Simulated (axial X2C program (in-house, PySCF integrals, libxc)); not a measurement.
# All-electron X2C curves of ScLi

What are the state, bond length, wavenumber and bond energy of ScLi, and what does spin–orbit coupling change?

Program: an in-house X2C program for linear molecules on PySCF integrals. Level of theory: all-electron X2C, Sc dyall-cv3z, Li dyall-cv3z. These are calculated values, not measurements.

## Step 1: Input

File task.json:

```json
{"zs": [21, 3], "q": 0, "bas": ["dyall-cv3z", "dyall-cv3z"], "levels": ["PBE0", "HF", "r2SCAN0"], "cc": true, "r0": 2.81, "thr": -2.0, "nmax": 90, "npts": 10, "nst": 2, "ntry": 6}
```

Keys: zs atomic numbers; q charge; bas basis sets; levels methods (HF also brings MP2); cc coupled cluster on or off; r0 starting distance in Å; thr threshold in hartree for freezing inner shells (an s shell follows its p shell); nmax most natural virtual spinors; npts points asked for on the curve; nst determinants followed; ntry starts of the search.

Started as:

```bash
$ python so2c.py task.json out
```

Spin-free means the one-electron spin-free X2C Hamiltonian; two-component (2c) means X2C with spin–orbit coupling and atomic mean-field two-electron Coulomb and Gaunt terms. Basis: Sc dyall-cv3z contracted to [10s11p7d5f2g], Li dyall-cv3z contracted to [7s8p2d]; Gaussian nuclei, density fitting. Masses: Sc 44.956 u, Li 7.016 u.

Notation: σ, π±, δ± give the projection m of an orbital's angular momentum (0, ±1, ±2), α and β its spin, Λ and M_S the sums; ω is the projection of a spinor's total angular momentum and Ω the sum. Logs are in hartree.

The results follow Hamiltonian by Hamiltonian and level by level.

## Step 2: Which state to follow

PBE0 moves the distance from 2.810 Å to 3.158 Å and compares determinants there.

Spin-free determinants:

| ΔE (eV) | state | open shells |
| --- | --- | --- |
| 0.00 | M_S = 1, Λ = 1 | beyond closed shells: σα, π+α |
| 0.01 | M_S = 1, Λ = 2 | beyond closed shells: σα, δ+α |
| 0.08 | M_S = 0, Λ = 1 | beyond closed shells: σα, π+β |
| 0.16 | M_S = 0, Λ = 2 | beyond closed shells: σα, δ+β |
| 0.33 | M_S = 1, Λ = 0 | beyond closed shells: π+α, π-α |
| 0.60 | M_S = 1, Λ = 3 | beyond closed shells: π+α, δ+α |
| 0.68 | M_S = 1, Λ = 1 | beyond closed shells: π-α, δ+α |

Two-component determinants:

```tsv
ΔE (eV)	state	open shells
0.00	Ω = 1	excess of +ω over −ω: ω = -1/2, ω = 3/2
0.01	Ω = 2	excess of +ω over −ω: ω = 1/2, ω = 3/2
0.02	Ω = 3	excess of +ω over −ω: ω = 1/2, ω = 5/2
0.08	Ω = 1	excess of +ω over −ω: 2 × ω = 1/2
0.17	Ω = 2	excess of +ω over −ω: ω = -1/2, ω = 5/2
0.47	Ω = 0	closed shell
0.61	Ω = 4	excess of +ω over −ω: ω = 3/2, ω = 5/2
```

## Step 3: PBE0, spin-free

State followed: M_S = 1, Λ = 1 (beyond closed shells: σα, π+α). The scan is laid around 3.192 Å, a first estimate of the minimum, and this SCF restarts from the orbitals of the search.

The SCF at the reference distance of 3.192 Å:

```text
spin-free X2C-1e  PBE0
basis functions 172  fitting functions 872  grid points 5087
iter        total energy     max residual
   1       -771.432507830     3.87e-01
   2       -771.492229462     2.44e-03
   3       -771.492286106     2.91e-03
   4       -771.492381327     2.24e-04
   5       -771.492382800     1.58e-04
   6       -771.492383606     1.11e-04
   7       -771.492383958     3.79e-05
   8       -771.492384022     1.80e-05
   9       -771.492384041     9.70e-06
  10       -771.492384046     5.00e-06
converged
one-electron -1076.24725714  Coulomb 335.18127272  exact exchange -10.02227675  xc functional -30.84840993  nuclear repulsion 10.44428706
```

Along the bond, energies from the lowest point:

```csv
R (Å),E (eV),μ (D),HOMO (eV),LUMO (eV),iterations
2.905,0.0417,1.67,-3.39,-1.66,17
3.001,0.0141,1.58,-3.41,-1.67,15
3.096,0.0012,1.49,-3.43,-1.68,13
3.192,0.0000,1.40,-3.46,-1.70,10
3.304,0.0100,1.30,-3.49,-1.72,14
3.415,0.0289,1.21,-3.51,-1.74,13
3.559,0.0618,1.10,-3.55,-1.76,13
```

Dipoles are positive if Li is the positive end.

Outer orbitals at the reference distance:

```json
{"symmetry": "π-β", "occupied": "yes", "ε (eV)": "-35.37", "atomic character": "100% Sc p"}
{"symmetry": "π+β", "occupied": "yes", "ε (eV)": "-35.37", "atomic character": "100% Sc p"}
{"symmetry": "σβ", "occupied": "yes", "ε (eV)": "-34.60", "atomic character": "100% Sc p"}
{"symmetry": "σα", "occupied": "yes", "ε (eV)": "-5.24", "atomic character": "62% Sc s, 24% Li s, 11% Li p"}
{"symmetry": "π+α", "occupied": "yes", "ε (eV)": "-4.74", "atomic character": "98% Sc d"}
{"symmetry": "σβ", "occupied": "yes", "ε (eV)": "-4.60", "atomic character": "60% Sc s, 22% Li s, 15% Li p"}
{"symmetry": "σα", "occupied": "yes", "ε (eV)": "-3.46", "atomic character": "38% Sc p, 29% Li s, 14% Sc d"}
{"symmetry": "π-α", "occupied": "no", "ε (eV)": "-1.70", "atomic character": "84% Sc d, 14% Li p"}
{"symmetry": "σβ", "occupied": "no", "ε (eV)": "-1.59", "atomic character": "38% Sc p, 29% Li s, 13% Sc d"}
{"symmetry": "δ+α", "occupied": "no", "ε (eV)": "-1.50", "atomic character": "100% Sc d"}
{"symmetry": "σα", "occupied": "no", "ε (eV)": "-1.43", "atomic character": "54% Sc d, 28% Li p, 13% Li s"}
```

PBE0 fields in the half plane through the axis: z from -2.4 to 5.4 Å across, distance from the axis 0.15 to 2.25 Å upwards; Sc lies at z = 0 and Li at z = 3.192 Å; the ELF is damped to zero where the density is low.

log10 density (e/bohr³). Ten even steps from ' ' (-3.92 ) to '@' (1.39 ):
```
  ........::::::::::::::......................        
......::::::::::::::::::::::::::::::::..........      
....::::::::--------::::::::::::::::::::::........    
..::::::------------------------::::::::::::::......  
..::::------==========--------------::::::::::::......
..::::----==++++**++++==------------------::::::......
::::::----==**######**====--------==++++==--::::::....
::::::----++**##@@##**++====------++####++--::::::....
```

ELF. Ten even steps from '0' (0.01 ) to '9' (1.00 ):
```
136888875433334566777643100
368999864334556788898886410
578988631124678899999998741
688875210013578999878999863
677642110111479994001489985
665311466641269940000039996
553102786872159800895007997
541002718172059705999005998
```

Re = 3.154 Å, ωe = 222.2 cm⁻¹, ωexe = 2.88 cm⁻¹, Be = 0.2793 cm⁻¹, De = 0.398 eV, μ = 1.43 D.

## Step 4: HF, spin-free

Output at 3.192 Å:

```text
spin-free X2C-1e  HF
basis functions 172  fitting functions 872  grid points 5087
iter        total energy     max residual
   1       -770.710804370     1.82e-01
   2       -770.725782511     1.01e-02
   3       -770.728958798     2.73e-02
   4       -770.730079086     1.21e-02
   5       -770.730640875     2.17e-03
   6       -770.730856619     5.45e-03
   7       -770.730938006     2.67e-03
   8       -770.730967537     6.22e-04
   9       -770.730982979     1.21e-03
  10       -770.730993402     1.12e-03
  11       -770.730998316     3.87e-04
  12       -770.730999913     8.75e-05
  13       -770.731000510     1.87e-04
  14       -770.731000863     1.18e-04
  15       -770.731001030     6.12e-05
  16       -770.731001073     2.27e-05
  17       -770.731001080     1.31e-05
  18       -770.731001081     3.70e-06
  19       -770.731001082     1.41e-06
converged
one-electron -1075.48991448  Coulomb 334.44525935  exact exchange -40.13063300  xc functional 0.00000000  nuclear repulsion 10.44428706
```

No constants are quoted: too few points lie around the minimum for a second fit to confirm the first.

## Step 5: r2SCAN0, spin-free

Output at 3.192 Å:

```text
spin-free X2C-1e  r2SCAN0
basis functions 172  fitting functions 872  grid points 5087
iter        total energy     max residual
   1       -771.631881854     5.97e-02
   2       -771.633567720     2.43e-03
   3       -771.633723752     6.58e-03
   4       -771.633819789     2.56e-03
   5       -771.633858324     7.07e-04
   6       -771.633865706     6.38e-04
   7       -771.633868417     1.61e-04
   8       -771.633869136     8.55e-05
   9       -771.633869329     6.78e-05
  10       -771.633869371     7.71e-06
  11       -771.633869374     3.28e-06
converged
one-electron -1076.05212513  Coulomb 334.99478803  exact exchange -10.02646350  xc functional -30.99435583  nuclear repulsion 10.44428706
```

Re = 3.189 Å, ωe = 219.1 cm⁻¹, ωexe = 2.8 cm⁻¹, Be = 0.2731 cm⁻¹, De = 0.331 eV, μ = 2.05 D.

## Step 6: MP2 and beyond, spin-free

Correlated methods: 12 electrons correlated (frozen shells, counted by type: Sc 2 s, 1 p; Li 1 s), 276 virtual spinors in MP2, 90 natural virtuals in coupled cluster.

Output of the correlated part at 3.192 Å:

```text
correlated 12  virtual 276  natural virtual 90  E(MP2) -0.320407735  MP2 remainder -0.015114353
iter   CCSD correlation   residual
   1     -0.325146262   1.41e-01
   2     -0.335595512   6.89e-02
   3     -0.335991237   2.84e-02
   4     -0.336250582   1.50e-02
   5     -0.336534652   7.31e-03
   6     -0.336611013   4.06e-03
   7     -0.336642670   2.38e-03
   8     -0.336645726   1.06e-03
   9     -0.336651343   5.10e-04
  10     -0.336655101   2.05e-04
  11     -0.336656402   1.14e-04
  12     -0.336656828   5.85e-05
  13     -0.336657096   3.28e-05
  14     -0.336657293   1.72e-05
  15     -0.336657476   9.25e-06
  16     -0.336657583   5.46e-06
  17     -0.336657615   3.16e-06
  18     -0.336657612   1.94e-06
(T) -0.011006169  T1 0.0529  D1 0.1166  max T2 0.110
```

T1 in the output is the amplitude norm over the root of the electron number; divide by √2 for the Lee–Taylor value.

MP2: Re = 3.206 Å, ωe = 202.9 cm⁻¹, Be = 0.2702 cm⁻¹, De = 0.068 eV.

CCSD: Re = 3.199 Å, ωe = 213.4 cm⁻¹, ωexe = 4.15 cm⁻¹, Be = 0.2715 cm⁻¹, De = 0.290 eV. T1 at Re = 0.037 (Lee–Taylor, the printed value over √2).

CCSD(T): Re = 3.182 Å, ωe = 214.2 cm⁻¹, ωexe = 4.14 cm⁻¹, Be = 0.2744 cm⁻¹, De = 0.303 eV. T1 at Re = 0.037 (Lee–Taylor, the printed value over √2).

## Step 7: A higher determinant, spin-free

State: M_S = 1, Λ = 2 (beyond closed shells: σα, δ+α).

Output at the reference distance:

```text
spin-free X2C-1e  PBE0
basis functions 172  fitting functions 872  grid points 5087
iter        total energy     max residual
   1       -771.433945076     3.93e-01
   2       -771.492076266     3.02e-03
   3       -771.492077870     3.99e-03
   4       -771.492230917     1.97e-04
   5       -771.492232677     1.77e-04
   6       -771.492233946     1.41e-04
   7       -771.492234604     4.72e-05
   8       -771.492234733     2.47e-05
   9       -771.492234762     1.24e-05
  10       -771.492234771     6.20e-06
converged
one-electron -1076.76735664  Coulomb 335.72690658  exact exchange -10.02734791  xc functional -30.86872386  nuclear repulsion 10.44428706
```

```
R (Å)  E above the lowest PBE0 point (eV)
2.905                               0.067
3.001                               0.029
3.096                               0.009
3.192                               0.004
3.304                               0.012
3.415                               0.031
3.559                               0.067
```

Re = 3.185 Å, ωe = 237.0 cm⁻¹, ωexe = 2.69 cm⁻¹, Be = 0.2739 cm⁻¹, μ = 1.20 D. Te = 0.00 eV.

## Step 8: The spin-free curves together

Energy (eV) of the followed determinant, spin-free, from each level's lowest point:

```
R (Å)   PBE0     HF    MP2   CCSD  CCSD(T)  r2SCAN0
2.905  0.042  0.164  0.060  0.060    0.052    0.056
3.001  0.014  0.101  0.025  0.025    0.020    0.023
3.096  0.001  0.057  0.006  0.006    0.004    0.005
3.192  0.000  0.028  0.000  0.000    0.000    0.000
3.304  0.010  0.008  0.004  0.005    0.007    0.006
3.415  0.029  0.000  0.015  0.019    0.022    0.022
3.559  0.062  0.001  0.036  0.044    0.048    0.052
```

(Part 1 of 2 ends here.)

Cost: 13 timed runs behind this (inputs of 2 atoms) took 1.8 to 58 s of wall time each (median 4.3 s), on one thread of AMD EPYC 7B13 (Zen 3). The hosts were shared with other jobs.
